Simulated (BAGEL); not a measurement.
**A workflow on Si2H4F2 (SMILES F[SiH2][SiH2]F)**

Aim: a single-point energy (HF/def2-SVP), then a single-point energy (NEVPT2(2,2)/def2-SVP), then a single-point energy (CASPT2(2,2)/def2-SVP) of Si2H4F2. 

The results are computed with BAGEL 1.2.2.

2 further runs of the same task are left out: 2 set aside as unsound or not needed.

## 1. The structure to begin with

The species is Si2H4F2 (8 atoms), meant as a singlet with charge 0. As SMILES, `F[SiH2][SiH2]F`. The F1–Si2 distance was set to 2.166 Å, away from the relaxed value.

Bond lengths: Si2–Si3 2.350 Å, Si3–F4 1.605 Å, Si2–H5 1.485 Å, Si2–H6 1.487 Å, Si3–H7 1.487 Å, Si3–H8 1.485 Å. Angles: Si2–Si3–F4 110.4°, Si2–Si3–H7 109.2°, Si2–Si3–H8 111.7°, F4–Si3–H7 108.1°, F4–Si3–H8 108.0°, Si3–Si2–H5 111.7°, Si3–Si2–H6 109.2°, H7–Si3–H8 109.3°, H5–Si2–H6 109.3°. A long bond or contact: F1–Si2 2.166 Å.

## 2. The energy at HF/def2-SVP (density fitting with svp-jkfit) (run 1)

File hf.json:

```json
{ "bagel" : [

{
  "title" : "molecule",
  "basis" : "svp",
  "df_basis" : "svp-jkfit",
  "angstrom" : true,
  "geometry" : [
    { "atom" : "F", "xyz" : [      -2.486715,       1.232993,      -0.374909 ] },
    { "atom" : "Si", "xyz" : [      -0.357800,       1.128100,       0.012400 ] },
    { "atom" : "Si", "xyz" : [       0.358600,      -1.109600,       0.044100 ] },
    { "atom" : "F", "xyz" : [       0.281000,      -1.742000,      -1.428800 ] },
    { "atom" : "H", "xyz" : [       0.340100,       1.914200,      -1.037000 ] },
    { "atom" : "H", "xyz" : [      -0.099800,       1.743700,       1.341600 ] },
    { "atom" : "H", "xyz" : [       1.774800,      -1.164000,       0.495400 ] },
    { "atom" : "H", "xyz" : [      -0.477100,      -1.941900,       0.946800 ] }
  ]
},

{ "title" : "hf" },

{ "title" : "print", "file" : "orbitals.molden", "orbitals" : true }

]}
```

The run is started by

```console
BAGEL_NUM_THREADS=1 BAGEL hf.json > hf.out
```

Standard output:

```text
* using 1 threads per process

  ===============================================================
  ===============================================================

  *** Geometry ***

  { "atom" : "F", "xyz" : [     -4.699210,      2.330019,     -0.708475 ] },
  { "atom" : "Si", "xyz" : [     -0.676144,      2.131800,      0.023433 ] },
  { "atom" : "Si", "xyz" : [      0.677656,     -2.096840,      0.083337 ] },
  { "atom" : "F", "xyz" : [      0.531013,     -3.291903,     -2.700041 ] },
  { "atom" : "H", "xyz" : [      0.642696,      3.617314,     -1.959646 ] },
  { "atom" : "H", "xyz" : [     -0.188595,      3.295115,      2.535257 ] },
  { "atom" : "H", "xyz" : [      3.353886,     -2.199641,      0.936170 ] },
  { "atom" : "H", "xyz" : [     -0.901588,     -3.669659,      1.789193 ] },

  Number of auxiliary basis functions:      482

  Since a DF basis is specified, we compute 2- and 3-index integrals:
    o Being stored without compression. Storage requirement is 0.027 GB

  Number of basis functions:       84
  Number of electrons      :       50

    * METHOD: MOLECULE                             0.22

  *** RHF ***

  === Nuclear Repulsion ===
   206.7458120127

      * DIIS with orbital gradients will be used.

  === RHF iteration (svp) ===
      0       -778.42213023          0.02162671           0.07
      1       -778.56632363          0.01712116           0.07
      2       -778.73522686          0.00179183           0.06
      3       -778.73756050          0.00077468           0.06
      4       -778.73797073          0.00016143           0.06
      5       -778.73800221          0.00004378           0.06
      6       -778.73800625          0.00001314           0.07
      7       -778.73800662          0.00000284           0.07
      8       -778.73800664          0.00000066           0.07
      9       -778.73800664          0.00000025           0.06
     10       -778.73800664          0.00000012           0.07
     11       -778.73800664          0.00000005           0.06
     12       -778.73800664          0.00000001           0.06
     13       -778.73800664          0.00000001           0.06
    * SCF iteration converged.

    * Permanent dipole moment:
           (   -1.758557,     0.008028,    -0.844732) a.u.

    * METHOD: HF                                   1.06

    * METHOD: PRINT                                0.02

  ===============================================================
```

Wall time 1.4 s (1 thread of Arm Neoverse V1, shared host); peak memory 0.15 GiB.

## 3. The energy at NEVPT2(2,2)/def2-SVP (density fitting with svp-jkfit) (run 2)

File job.json:

```json
{ "bagel" : [

{
  "title" : "molecule",
  "basis" : "svp",
  "df_basis" : "svp-jkfit",
  "angstrom" : true,
  "geometry" : [
    { "atom" : "F", "xyz" : [      -2.486715,       1.232993,      -0.374909 ] },
    { "atom" : "Si", "xyz" : [      -0.357800,       1.128100,       0.012400 ] },
    { "atom" : "Si", "xyz" : [       0.358600,      -1.109600,       0.044100 ] },
    { "atom" : "F", "xyz" : [       0.281000,      -1.742000,      -1.428800 ] },
    { "atom" : "H", "xyz" : [       0.340100,       1.914200,      -1.037000 ] },
    { "atom" : "H", "xyz" : [      -0.099800,       1.743700,       1.341600 ] },
    { "atom" : "H", "xyz" : [       1.774800,      -1.164000,       0.495400 ] },
    { "atom" : "H", "xyz" : [      -0.477100,      -1.941900,       0.946800 ] }
  ]
},

{
  "title" : "hf"
},

{
  "title" : "casscf",
  "nstate" : 1,
  "nact" : 2,
  "nclosed" : 24,
  "active" : [22, 26],
  "maxiter" : 200,
  "natocc" : true
},

{
  "title" : "nevpt2",
  "nstate" : 1,
  "nact" : 2,
  "nclosed" : 24,
  "active" : [22, 26],
  "maxiter" : 200,
  "natocc" : true,
  "ncore" : 12
},

{
  "title" : "print",
  "file" : "orbitals.molden",
  "orbitals" : true
}

]}
```

The run is started by

```console
BAGEL_NUM_THREADS=1 BAGEL job.json > job.out
```

Standard output:

```text
* using 1 threads per process

  ===============================================================
  ===============================================================

  *** Geometry ***

  { "atom" : "F", "xyz" : [     -4.699210,      2.330019,     -0.708475 ] },
  { "atom" : "Si", "xyz" : [     -0.676144,      2.131800,      0.023433 ] },
  { "atom" : "Si", "xyz" : [      0.677656,     -2.096840,      0.083337 ] },
[... 4 lines of this table left out ...]
  { "atom" : "H", "xyz" : [     -0.901588,     -3.669659,      1.789193 ] },

  Number of auxiliary basis functions:      482

  Since a DF basis is specified, we compute 2- and 3-index integrals:
    o Being stored without compression. Storage requirement is 0.027 GB

[... 18 lines left out ...]
    * SCF iteration converged.
[... 1 line left out ...]
    * Permanent dipole moment:
[... 27 lines left out ...]
    * Second-order optimization converged. *
[... 1 line left out ...]
     guess   0:   closed 1.                   open ..

  === FCI iteration ===

      0  0      -778.73486608     9.99e-02      0.00
      1  0      -778.76694694     1.53e-02      0.00
      2  0 *    -778.76824405     5.70e-16      0.00

     * ci vector, state   0, <S^2> = 0.0000
       2.     0.9861234335
       .2    -0.1660137761

    * METHOD: CASSCF                               9.87

    * freezing 12 orbitals

  === DF-NEVPT2 calculation ===

    * 3-index integral transformation done
    * assembly done

      NEVPT2 correlation energy:   -0.5435412110      0.17

          (+0)     -0.4408855666
          (+0)'    -0.0483115743
          (+1)     -0.0098616348
          (+1)'    -0.0000000000
          (+2)     -0.0006846194
          (-1)     -0.0394021764
          (-1)'     0.0000000000
          (-2)     -0.0043956394

      NEVPT2 total energy:       -779.3117852658

    * METHOD: NEVPT2                               0.29

    * METHOD: PRINT                                0.02

  ===============================================================
```

Wall time 12 s (1 thread of Arm Neoverse V1, shared host); peak memory 0.15 GiB.

## 4. The energy at CASPT2(2,2)/def2-SVP (density fitting with svp-jkfit) (run 3)

File input.json:

```json
{ "bagel": [

{
  "title": "molecule",
  "basis": "svp",
  "df_basis": "svp-jkfit",
  "angstrom": true,
  "geometry": [
    { "atom": "F", "xyz": [   -2.486715,    1.232993,   -0.374909 ] },
    { "atom": "Si", "xyz": [   -0.357800,    1.128100,    0.012400 ] },
    { "atom": "Si", "xyz": [    0.358600,   -1.109600,    0.044100 ] },
    { "atom": "F", "xyz": [    0.281000,   -1.742000,   -1.428800 ] },
    { "atom": "H", "xyz": [    0.340100,    1.914200,   -1.037000 ] },
    { "atom": "H", "xyz": [   -0.099800,    1.743700,    1.341600 ] },
    { "atom": "H", "xyz": [    1.774800,   -1.164000,    0.495400 ] },
    { "atom": "H", "xyz": [   -0.477100,   -1.941900,    0.946800 ] }
  ]
},
{ "title": "hf" },
{ "title": "casscf", "nstate": 1, "nact": 2, "nclosed": 24, "active": [22, 26], "maxiter": 200, "natocc": true },
{ "title": "print", "file": "orbitals.molden", "orbitals": true },
{ "title": "smith", "method": "caspt2", "ms": true, "xms": true, "sssr": true, "shift": 0.2, "shift_imag": true, "ncore": 12 }

]}
```

The run is started by

```console
BAGEL_NUM_THREADS=1 BAGEL input.json > input.out
```

Standard output:

```text
* using 1 threads per process

  ===============================================================
  ===============================================================

  *** Geometry ***

  { "atom" : "F", "xyz" : [     -4.699210,      2.330019,     -0.708475 ] },
  { "atom" : "Si", "xyz" : [     -0.676144,      2.131800,      0.023433 ] },
  { "atom" : "Si", "xyz" : [      0.677656,     -2.096840,      0.083337 ] },
[... 4 lines of this table left out ...]
  { "atom" : "H", "xyz" : [     -0.901588,     -3.669659,      1.789193 ] },

  Number of auxiliary basis functions:      482

  Since a DF basis is specified, we compute 2- and 3-index integrals:
    o Being stored without compression. Storage requirement is 0.027 GB

[... 18 lines left out ...]
    * SCF iteration converged.
[... 1 line left out ...]
    * Permanent dipole moment:
[... 27 lines left out ...]
    * Second-order optimization converged. *
[... 9 lines left out ...]
     * ci vector, state   0, <S^2> = 0.0000
[... 16 lines left out ...]
    * Zeroth order energy : state  0       -1.0770172708
[... 4 lines left out ...]
       #      aibj      arbs      arbi      airj      risj      airs      arst      rist         Etot      error   time
[... 10 lines left out ...]
      ------------------------------------------------------------------------------------------------------------------

    * CASPT2 energy : state  0     -779.3094174119
        w/o shift correction       -779.3072018148
        reference weight              0.8681321014

    * METHOD: SMITH                                0.78

  ===============================================================
```

Wall time 12 s (1 thread of Arm Neoverse V1, shared host); peak memory 0.2 GiB.

## 5. Outcome

| quantity | value |
| --- | --- |
| run 1, HF/def2-SVP: total energy | -778.73801 Eh |
| run 1, HF/def2-SVP: dipole moment | 4.96 D |
| run 1, HF/def2-SVP: HOMO energy | -12.26 eV |
| run 1, HF/def2-SVP: LUMO energy | 1.22 eV |
| run 1, HF/def2-SVP: HOMO–LUMO gap | 13.48 eV |
| run 2, NEVPT2(2,2)/def2-SVP: total energy | -779.31179 Eh |
| run 3, CASPT2(2,2)/def2-SVP: total energy | -779.30942 Eh |
